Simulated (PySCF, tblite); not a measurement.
# C5H8BrNSi: geometry, infrared bands and NMR shifts

What infrared bands and NMR shifts should C5H8BrNSi (`C[Si@@H](Br)n1cccc1`) show?

Computed with tblite 0.8.0 and PySCF 2.14.0, with density-fitted response routines of our own, on a single molecule in the gas phase. Atoms are numbered from 0 throughout.

## 1. The molecule as given

16 atoms, charge 0, multiplicity 1; geometry from: force field or distance geometry start.

Bonds of the start (Å): C0–Si1 1.88, Si1–Br2 2.29, Si1–N3 1.78, N3–C4 1.36, C4–C5 1.40, C5–C6 1.36, C6–C7 1.40, C7–N3 1.34, C0–H8 1.12, C0–H9 1.09, C0–H10 1.10, Si1–H11 1.46, C4–H12 1.10, C5–H13 1.05, C6–H14 1.11, C7–H15 1.08.

## 2. Optimising the geometry with GFN2-xTB

What the job is given:

```
{"job": {"kind": "relax", "xc": "GFN2-xTB", "basis": "xTB"}, "charge": 0, "multiplicity": 1}
C      2.403300     0.666500     0.864600
Si     1.414800    -0.568300    -0.156900
Br     1.874500    -2.680600     0.590900
N     -0.329300    -0.233600    -0.068500
C     -1.338400    -1.101300    -0.359000
C     -2.562300    -0.446700    -0.164800
C     -2.285000     0.817300     0.266400
C     -0.891100     0.912100     0.326300
H      1.779400     1.119900     1.674500
H      3.281300     0.157600     1.264600
H      2.746300     1.463800     0.182500
H      1.963300    -0.494000    -1.504200
H     -1.209500    -2.132500    -0.706000
H     -3.501800    -0.891500    -0.329800
H     -2.997700     1.620500     0.532900
H     -0.355300     1.799600     0.645100
```

Started as:

```bash
$ OMP_NUM_THREADS=1 python probes_run.py task.json out
```

This one command runs all jobs of the session in turn.

Log:

```text
step      E/eV     max force
  0    -641.33810    2.706
  1    -641.55386    0.721
  2    -641.58303    0.552
  3    -641.62043    0.493
  4    -641.63570    0.357
  5    -641.64711    0.294
  6    -641.65713    0.325
  7    -641.66929    0.324
  8    -641.67923    0.347
  9    -641.68484    0.234
 10    -641.68789    0.135
 11    -641.69046    0.128
 12    -641.69309    0.191
 13    -641.69565    0.168
 14    -641.69722    0.085
 15    -641.69810    0.089
 16    -641.69875    0.079
 17    -641.69929    0.061
 18    -641.69978    0.056
 19    -641.70031    0.053
 20    -641.70089    0.078
 21    -641.70140    0.078
 22    -641.70178    0.048
 23    -641.70206    0.037
 24    -641.70233    0.040
 25    -641.70263    0.055
 26    -641.70294    0.051
 27    -641.70325    0.042
 28    -641.70355    0.059
 29    -641.70386    0.056
 30    -641.70421    0.050
 31    -641.70462    0.053
 32    -641.70512    0.057
 33    -641.70566    0.069
 34    -641.70618    0.078
 35    -641.70671    0.078
 36    -641.70745    0.090
 37    -641.70857    0.112
 38    -641.70997    0.112
 39    -641.71133    0.087
 40    -641.71253    0.102
 41    -641.71297    0.126
 42    -641.71440    0.114
 43    -641.71544    0.085
 44    -641.71691    0.075
 45    -641.71753    0.062
 46    -641.71818    0.088
 47    -641.71885    0.054
 48    -641.71941    0.047
 49    -641.72008    0.045
 50    -641.72038    0.044
 51    -641.72077    0.039
 52    -641.72099    0.029
 53    -641.72112    0.047
 54    -641.72122    0.024
 55    -641.72128    0.020
 56    -641.72141    0.022
 57    -641.72151    0.019
 58    -641.72163    0.020
 59    -641.72170    0.021
 60    -641.72178    0.018
 61    -641.72186    0.018
 62    -641.72194    0.021
 63    -641.72203    0.025
 64    -641.72211    0.023
 65    -641.72218    0.021
 66    -641.72224    0.016
 67    -641.72229    0.020
 68    -641.72234    0.019
 69    -641.72238    0.020
 70    -641.72242    0.016
 71    -641.72246    0.014
 72    -641.72249    0.011
 73    -641.72252    0.012
 74    -641.72255    0.012
 75    -641.72258    0.013
 76    -641.72261    0.014
 77    -641.72263    0.010
 78    -641.72264    0.008
```

The steps of the relaxation: (not every step is listed)

| step | energy from step 0 (eV) | largest force (eV/Å) |
| --- | --- | --- |
| 0 | 0.0000 | 2.7060 |
| 1 | -0.2158 | 0.7213 |
| 2 | -0.2449 | 0.5521 |
| 3 | -0.2823 | 0.4928 |
| 4 | -0.2976 | 0.3569 |
| 5 | -0.3090 | 0.2939 |
| 6 | -0.3190 | 0.3246 |
| 7 | -0.3312 | 0.3236 |
| 8 | -0.3411 | 0.3471 |
| 14 | -0.3591 | 0.0851 |
| 20 | -0.3628 | 0.0779 |
| 26 | -0.3648 | 0.0513 |
| 32 | -0.3670 | 0.0570 |
| 38 | -0.3719 | 0.1115 |
| 44 | -0.3788 | 0.0751 |
| 50 | -0.3823 | 0.0441 |
| 56 | -0.3833 | 0.0217 |
| 62 | -0.3838 | 0.0215 |
| 68 | -0.3842 | 0.0193 |
| 73 | -0.3844 | 0.0121 |
| 74 | -0.3844 | 0.0117 |
| 75 | -0.3845 | 0.0135 |
| 76 | -0.3845 | 0.0140 |
| 77 | -0.3845 | 0.0105 |
| 78 | -0.3845 | 0.0084 |

Distances of close pairs at the start and the end, largest changes first:

| bond | before (Å) | after (Å) | change (Å) |
| --- | --- | --- | --- |
| Si1–Br2 | 2.287 | 2.221 | -0.067 |
| C5–C6 | 1.364 | 1.417 | +0.053 |
| C4–C5 | 1.401 | 1.358 | -0.044 |
| C6–C7 | 1.398 | 1.358 | -0.040 |
| N3–C7 | 1.336 | 1.375 | +0.039 |
| Si1–N3 | 1.778 | 1.740 | -0.038 |
| C6–H14 | 1.106 | 1.072 | -0.034 |
| C0–H8 | 1.118 | 1.088 | -0.031 |

The final coordinates are the input of the step that follows.

## 3. Harmonic vibrations with GFN2-xTB

What the job is given:

```
{"job": {"kind": "ir", "xc": "GFN2-xTB", "basis": "xTB"}, "charge": 0, "multiplicity": 1}
C      2.387135     0.641583     0.905373
Si     1.398363    -0.550470    -0.170885
Br     1.730536    -2.620816     0.561133
N     -0.306164    -0.238541    -0.012985
C     -1.326928    -1.119059    -0.282288
C     -2.517892    -0.475834    -0.173175
C     -2.233439     0.868984     0.172292
C     -0.882717     0.979592     0.258013
H      2.029815     0.642055     1.932853
H      3.436086     0.359209     0.920363
H      2.327576     1.657828     0.528415
H      1.777632    -0.565222    -1.579514
H     -1.114271    -2.142780    -0.519427
H     -3.490296    -0.903321    -0.317345
H     -2.950960     1.648160     0.338920
H     -0.272074     1.827576     0.496782
```

Log:

```text
mode    cm-1     km/mol
  1      22.0      0.93
  2      82.6      4.70
  3     106.0      1.12
  4     123.2      1.10
  5     151.9      3.10
  6     200.1     16.79
  7     253.2     12.54
  8     400.8     24.05
  9     503.7     43.33
 10     573.7      0.21
 11     580.7      8.19
 12     636.1    124.32
 13     670.9    220.02
 14     763.4      1.35
 15     776.7     10.36
 16     781.2    110.20
 17     825.7     90.74
 18     828.3     58.58
 19     830.8    147.52
 20     836.8      5.32
 21     845.1      0.31
 22     927.1     17.35
 23    1076.7     14.86
 24    1085.6      1.18
 25    1108.6     74.59
 26    1202.6      9.37
 27    1253.1    226.75
 28    1311.1      4.00
 29    1377.4     29.09
 30    1404.1     42.93
 31    1467.1      0.08
 32    1475.6    102.02
 33    1478.4     29.06
 34    1576.0      0.42
 35    2299.0    246.11
 36    3022.3     17.39
 37    3040.5     26.26
 38    3046.2      4.60
 39    3155.3      3.76
 40    3159.1     22.28
 41    3168.0     64.98
 42    3176.3     21.56
```

The strongest bands and the atoms that carry them (share of the mass-weighted mode):

| cm⁻¹ | km/mol | atoms |
| --- | --- | --- |
| 636 | 124.3 | H11 85 % |
| 671 | 220.0 | H11 88 % |
| 781 | 110.2 | C0 42 %, Si1 37 % |
| 826 | 90.7 | H14 19 %, H13 18 %, H10 17 %, H8 15 % |
| 831 | 147.5 | H9 41 %, H10 17 %, C0 16 %, H8 12 % |
| 1253 | 226.8 | N3 45 %, C6 19 %, C5 18 % |
| 1476 | 102.0 | C7 25 %, C4 25 %, C5 12 %, C6 11 % |
| 2299 | 246.1 | H11 97 % |

## 4. Shielding tensors: PBE0/pcSseg-1

Settings changed since step 3:

```diff
@@ -1,2 +1,2 @@
-{"job": {"kind": "ir", "xc": "GFN2-xTB", "basis": "xTB"}, "charge": 0, "multiplicity": 1}
+{"job": {"kind": "nmr", "xc": "PBE0", "basis": "pcSseg-1"}, "charge": 0, "multiplicity": 1}
 C      2.387135     0.641583     0.905373
```

With the program's defaults for keys left out, this is: GIAO PBE0/pcSseg-1 NMR shielding, non-relativistic, gas phase.

Log:

```text
coarse grid: 64544 points
cycle   1  E = -3112.7171721221  dE =  7.928e-02  |g| = 8.223e-01  |ddm| = 3.870e+00
cycle   2  E = -3112.6872491803  dE =  2.992e-02  |g| = 6.717e-01  |ddm| = 1.078e+00
cycle   3  E = -3112.7709502529  dE = -8.370e-02  |g| = 2.579e-01  |ddm| = 8.354e-01
cycle   4  E = -3112.7862446177  dE = -1.529e-02  |g| = 8.841e-02  |ddm| = 2.835e-01
cycle   5  E = -3112.7879371185  dE = -1.693e-03  |g| = 1.500e-02  |ddm| = 8.026e-02
cycle   6  E = -3112.7879788150  dE = -4.170e-05  |g| = 3.773e-03  |ddm| = 1.286e-02
cycle   7  E = -3112.7879813280  dE = -2.513e-06  |g| = 1.255e-03  |ddm| = 3.358e-03
final grid: 135008 points
cycle   8  E = -3112.7879818587  dE =  2.282e-07  |g| = 1.626e-03  |ddm| = 2.477e-03
cycle   9  E = -3112.7879813097  dE =  5.491e-07  |g| = 2.234e-03  |ddm| = 2.729e-03
cycle  10  E = -3112.7879824543  dE = -1.145e-06  |g| = 1.562e-04  |ddm| = 1.663e-03
cycle  11  E = -3112.7879824603  dE = -6.048e-09  |g| = 2.975e-05  |ddm| = 1.612e-04
cycle  12  E = -3112.7879824605  dE = -1.974e-10  |g| = 8.044e-06  |ddm| = 2.896e-05
converged SCF energy = -3112.7879824605

GIAO shielding tensors (ppm)
atom      isotropic    diamagn.    paramagn.     s11        s22        s33       span
  0 C      183.988     255.095     -71.107    176.272    180.617    195.076     18.804
  1 Si     343.413     879.463    -536.050    288.164    354.650    387.425     99.261
  2 Br    2605.069    3125.965    -520.897   2341.321   2628.432   2845.453    504.131
  3 N       85.256     330.931    -245.676     15.416     47.626    192.726    177.311
  4 C       58.352     249.960    -191.608    -24.880     61.087    138.849    163.729
  5 C       68.144     257.124    -188.980    -16.951     59.252    162.132    179.083
  6 C       68.790     256.639    -187.850    -14.520     60.163    160.726    175.247
  7 C       62.604     251.970    -189.366    -20.564     69.816    138.559    159.123
  8 H       30.711      31.070      -0.359     27.426     28.259     36.448      9.022
  9 H       30.940      27.680       3.260     25.554     29.432     37.834     12.279
 10 H       30.832      31.319      -0.487     25.466     28.365     38.664     13.198
 11 H       25.556      28.700      -3.145     21.758     23.708     31.200      9.442
 12 H       24.582      30.961      -6.379     19.212     24.597     29.937     10.724
 13 H       25.015      31.297      -6.282     22.347     25.418     27.282      4.935
 14 H       25.110      31.721      -6.610     22.442     25.436     27.454      5.012
 15 H       25.122      33.139      -8.017     20.442     25.727     29.196      8.754
```

Wall time 89 s (1 thread of Arm Neoverse N1, shared host); peak memory 0.9 GiB.

Shifts follow as δ = σ(reference) − σ, with reference shieldings (ppm) from runs at the same level and on the same kind of geometry: 1H TMS 31.72, 13C TMS 186.9, 29Si TMS 349.2, 15N NH3 267.7, 79Br HBr 2622. The references are single molecules in the gas phase, so shifts against H2O, NH3, PH3, H3PO4 or CFCl3 are not on the usual liquid scales and can be off by tens of ppm. Atoms listed in one row are averaged.

| atoms | environment | σ (ppm) | δ (ppm) | δ scaled to CDCl3 |
| --- | --- | --- | --- | --- |
| C4, C7 | aromatic CH next to a ring nitrogen | 60.5 | 126.4 | 121.5 |
| C5, C6 | aromatic CH | 68.5 | 118.5 | 113.7 |
| C0 | methyl carbon bonded to Si | 184.0 | 2.9 | 1.0 |
| H12, H15 | hydrogen on an aromatic CH next to a ring nitrogen | 24.85 | 6.87 | 6.58 |
| H13, H14 | hydrogen on an aromatic CH | 25.06 | 6.65 | 6.38 |
| H11 | hydrogen on a silicon bonded to C, Br, N | 25.56 | 6.16 | – |
| H8, H9, H10 | hydrogen on a methyl carbon bonded to Si | 30.83 | 0.89 | 0.94 |
| Si1 | silicon bonded to C, Br, N, H | 343.4 | 5.7 | – |
| Br2 | bromine bonded to Si | 2605 | 17 | – |
| N3 | pyrrole-type ring nitrogen | 85.3 | 182.5 | – |

The scaled column applies a straight-line fit of computed shieldings to shifts measured in CDCl3, with any fitted terms for Cl, Br or S neighbours (root-mean-square error 0.16 ppm for H, 1.9 ppm for C).

The run also stored atomic charges by several schemes (e):

| atoms | Mulliken | IAO | Hirshfeld | ESP fit |
| --- | --- | --- | --- | --- |
| C0 | -0.65 | -0.73 | -0.21 | -0.51 |
| Si1 | 0.98 | 1.00 | 0.41 | 0.31 |
| Br2 | -0.37 | -0.27 | -0.10 | -0.15 |
| N3 | -0.70 | -0.36 | -0.11 | 0.19 |
| C4, C7 | 0.15 | -0.11 | -0.04 | -0.28 |
| C5, C6 | -0.16 | -0.21 | -0.09 | -0.22 |

Mayer bond orders: C0–Si1 0.97, Si1–Br2 0.93, Si1–N3 0.84, N3–C4 1.11, C4–C5 1.57, C5–C6 1.32, C6–C7 1.57, C7–N3 1.10.

Ring of atoms N3, C4, C5, C6, C7: NICS(0) -12.6, NICS(1) -10.9, NICS(1)zz -28.6 ppm (means of both faces).

Orbitals, density, ELF and potential are computed afterwards from the orbital file.

Frontier orbitals at PBE0/pcSseg-1, with the share of their density that lies nearest to each atom:

| orbital | energy (eV) | lies on |
| --- | --- | --- |
| HOMO | -6.36 | C4, C7 about 30 % each; C5, C6 about 12 % each |
| LUMO | 0.17 | Si1 26 %; Br2 19 %; H11 13 % |

ELF in a plane through or near 12 of the atoms.

Ten even steps from '0' (0.00) to '9' (1.00):
```
0000000000000000000000000000
0000000001110000000000000000
0000000134543100000000000000
0000001467776300000000000000
0000003678887401895000000000
0000003577775107998000000000
0000001346774007996000100000
0000000024212214525338980000
0000352132371868539589993000
0001999779306843534349992000
0002999838934678427764420000
0000898635510251272451000000
0000013899602994472797200000
0000003899507999327999700000
0000001576107998106999700000
0000000000001662001685000000
0000000000000000000000000000
0000000000000000000000000000
0000000000000000000000000000
0000000000000000000000000000
```
The map spans 12.3 Å across and 10.3 Å up, centred on the molecule. Atoms in the plane (x, y in Å): C0 (-2.5, -0.6), Si1 (-1.3, 0.8), N3 (0.3, 0.3), C4 (1.4, 1.1), C5 (2.6, 0.3), C6 (2.2, -1.0), C7 (0.8, -1.0), H9 (-3.5, -0.2), H12 (1.3, 2.1), H13 (3.6, 0.7), H14 (2.8, -1.9), H15 (0.1, -1.9).

log10 of the density (e/Å³) in the same plane.

Values, 10 rows by 14 columns:
```
-4.0 -4.0 -4.0 -4.0 -3.6 -3.2 -3.6 -4.0 -4.0 -4.0 -4.0 -4.0 -4.0 -4.0
-4.0 -4.0 -4.0 -2.8 -1.9 -1.5 -1.9 -2.7 -3.5 -3.8 -4.0 -4.0 -4.0 -4.0
-4.0 -4.0 -3.3 -1.8 -0.8 -0.3 -0.8 -1.7 -1.3 -1.8 -3.0 -3.8 -4.0 -4.0
-4.0 -4.0 -3.2 -1.9 -0.9 -0.2 -0.7 -1.2  0.1 -0.6 -1.7 -2.1 -3.2 -4.0
-4.0 -3.7 -2.0 -1.3 -0.8  0.6 -0.1  0.2  0.3  0.3  0.0 -0.3 -2.1 -3.8
-4.0 -3.1 -1.1  0.1  0.2 -0.1 -0.5  0.4 -0.1  0.1 -0.1 -1.1 -2.6 -4.0
-4.0 -3.6 -2.0 -0.9  0.1 -0.7 -1.1  0.2  0.3  0.3 -0.1 -1.6 -3.4 -4.0
-4.0 -4.0 -3.0 -2.0 -1.4 -1.8 -1.4 -0.6 -1.2 -0.9 -0.7 -1.8 -3.6 -4.0
-4.0 -4.0 -4.0 -3.9 -3.6 -3.7 -3.3 -2.9 -3.2 -2.9 -2.8 -3.4 -4.0 -4.0
-4.0 -4.0 -4.0 -4.0 -4.0 -4.0 -4.0 -4.0 -4.0 -4.0 -4.0 -4.0 -4.0 -4.0
```
The map spans 12.3 Å across and 10.3 Å up, centred on the molecule. Atoms in the plane (x, y in Å): C0 (-2.5, -0.6), Si1 (-1.3, 0.8), N3 (0.3, 0.3), C4 (1.4, 1.1), C5 (2.6, 0.3), C6 (2.2, -1.0), C7 (0.8, -1.0), H9 (-3.5, -0.2), H12 (1.3, 2.1), H13 (3.6, 0.7), H14 (2.8, -1.9), H15 (0.1, -1.9).

On the surface of density 0.002 e/bohr³ the electrostatic potential runs from -0.95 V near C5 to 1.27 V near H10.

## 5. Outcome

```
                                                               quantity                       value
                              strongest single infrared mode (GFN2-xTB)       2299 cm⁻¹, 246 km/mol
                                           zero-point energy (GFN2-xTB)               73.8 kcal/mol
13C shifts against TMS (PBE0/pcSseg-1, means over atoms taken as alike)       126.4, 118.5, 2.9 ppm
 1H shifts against TMS (PBE0/pcSseg-1, means over atoms taken as alike)  6.87, 6.65, 6.16, 0.89 ppm
                                29Si shifts against TMS (PBE0/pcSseg-1)                     5.7 ppm
                                79Br shifts against HBr (PBE0/pcSseg-1)                      17 ppm
                                 15N shifts against NH3 (PBE0/pcSseg-1)                   182.5 ppm
                                  surface potential, least and greatest          -0.95 V and 1.27 V
```

**Reading.** The optimisation took 78 steps and gained 0.385 eV; among the close pairs (by a distance rule), Si1–Br2 changed most, from 2.287 to 2.221 Å. All 42 modes are real, so the xTB geometry is a minimum. The strongest single mode, at 2299 cm⁻¹, moves mainly H11. GFN2-xTB is a fitted tight-binding method: band positions and strengths are rough. Its intensities can rank the bands wrongly. At PBE0/pcSseg-1: The widest tensor belongs to Br2: span 504 ppm, with a paramagnetic part of -521 ppm. NICS(1)zz of -29 ppm above the planar ring from N3 marks a diatropic (aromatic) ring current. Spin-orbit coupling is left out, which matters for shieldings and couplings at and beside the heavy atoms.
